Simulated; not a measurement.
# Fe: a trial structure relaxed

Where does Fe go from the start given, black phosphorus type (Cmce, No. 64)?

Computed with an electronic-structure code (DFT PBEsol, scalar-relativistic, plane waves, PAW, unless a step's input says otherwise).

### 1 The system as given

The structure is orthorhombic, space group Cmce (No. 64). The conventional cell has a = 2.860 Å, b = 9.072 Å, c = 3.784 Å, α = 90.00°, β = 90.00°, γ = 90.00°. Around Fe (site symmetry m) lie 3 Fe at 1.87 to 1.90 Å.

As a file:

```
CELL_PARAMETERS angstrom
1.42986 -4.53580 0.00000
1.42986 4.53580 0.00000
0.00000 0.00000 3.78415
ATOMIC_POSITIONS crystal
Fe 0.09800 0.90200 0.91000
Fe 0.59800 0.40200 0.59000
Fe 0.90200 0.09800 0.09000
Fe 0.40200 0.59800 0.41000
```

### 2 Probe: one point at the start

Input file input.yaml:

```yaml
crystal:
  lattice:
    - [1.4298565309, -4.5357986631, 0.0]
    - [1.4298565309, 4.5357986631, 0.0]
    - [0.0, 0.0, 3.7841520275]
  atoms:
    - { symbol: Fe, position: [0.098, 0.902, 0.91], spin: 4.0 }
    - { symbol: Fe, position: [0.598, 0.402, 0.59], spin: 4.0 }
    - { symbol: Fe, position: [0.902, 0.098, 0.09], spin: 4.0 }
    - { symbol: Fe, position: [0.402, 0.598, 0.41], spin: 4.0 }
basis:
  ecutwfc: 420
kpoints:
  mp_grid: { grid: [6, 6, 6] }
hamiltonian:
  xc: pbesol
scf:
  occupations: { method: gaussian, width: 0.1 }
  lower_state_search: "off"
output:
  forces: true
  stress: true
  eigenvalues: true
  populations: true
magnetization:
  spin_polarized: true
```

Output (excerpt; [...] marks lines left out):

```text
Warning: RAYON_NUM_THREADS=1 ignored (pool sized by the plan → 1); use --threads N
[...]
Pseudopotentials: kind: paw
Pseudopotential: Fe, paw, valence charge 16, recommended cutoff 420 eV (normal), Fe.paw
Functional definition: PBEsol
[...]
Crystal: 4 atoms, lattice volume = 49.085 Å³
Basis set: ecut = 420 eV, 943 PW (Γ), exchange–correlation on 64×64×54 points (8 copies of the dense FFT grid, shifted against one another)
Bands: 48, of which v1, the nominal top of the filled ones, is band 32 counted from 1 (31 counted from 0)
Symmetry: 8 space group operations
Space group: Cmce (ITA 64), of the structure as read, at distance tolerance 3.7e-5 Å
Magnetic group: BNS 64.469 (UNI 567), of the structure as read, at distance tolerance 3.7e-5 Å
k-points: 52 of 216
[...]
Starting moments: Σ|m| = 16 μB on 4 of 4 sites
[...]
WARN: the starting moments were not kept: the SCF closed with an absolute magnetisation of 3.5e-6 μB, where they sum to 16 μB in size (4 sites). That is at most 0.1 of that sum. Measured as dr2_m measures the in/out step, that magnetisation stands 5.4e-12 eV from none, at or under the [...]
Free energy (F): -17788.209188 eV
[...]
E sigma→0 (E₀):  -17788.199052 eV
Entropy (-TS):   -0.020271 eV (-5.068 meV/atom)
Fermi energy:    17.162508 eV
[...]
--- Forces (eV/Å), atoms counted from 1 ---
  atom   1  Fe     0.00000000    -4.55734310     5.17135629
  atom   2  Fe     0.00000000    -4.55734310    -5.17135629
  atom   3  Fe     0.00000000     4.55734310    -5.17135629
  atom   4  Fe     0.00000000     4.55734310     5.17135629
[...]
--- Stress (GPa, compression-positive) ---
       57.060808       0.000000       0.000000
        0.000000      24.817695       0.000000
        0.000000       0.000000      41.781302
  P = ⅓ Tr σ = 41.2199 GPa (412.199 kbar)
--- Band table (eV; the first three rows and the last of 104) ---
[...]
--- Löwdin populations: 4 sites ---
  site symbol       q [e]    m [muB]
     0     Fe     15.8392    -0.0000
     1     Fe     15.8392    -0.0000
     2     Fe     15.8392    -0.0000
     3     Fe     15.8392    -0.0000
  spilling = 0.010050 (of n_electrons = 64.000000)
```

Wall time 16 s (1 thread of an x86-64 CPU, shared host); peak memory 0.55 GiB.

Site by site:

```
atom  Löwdin electrons
 Fe1             15.84
 Fe2             15.84
 Fe3             15.84
 Fe4             15.84
```

The Löwdin counts miss 0.64 of the 64 electrons, which the atomic orbitals do not span, so they are no charges.

From the probe: pressure 41.2 GPa, largest force 6.89 eV/Å, gap on this mesh none (metal). Stress or forces are large, so a loose relaxation on a coarse mesh comes first.

(Part 1 of 4 ends here.)
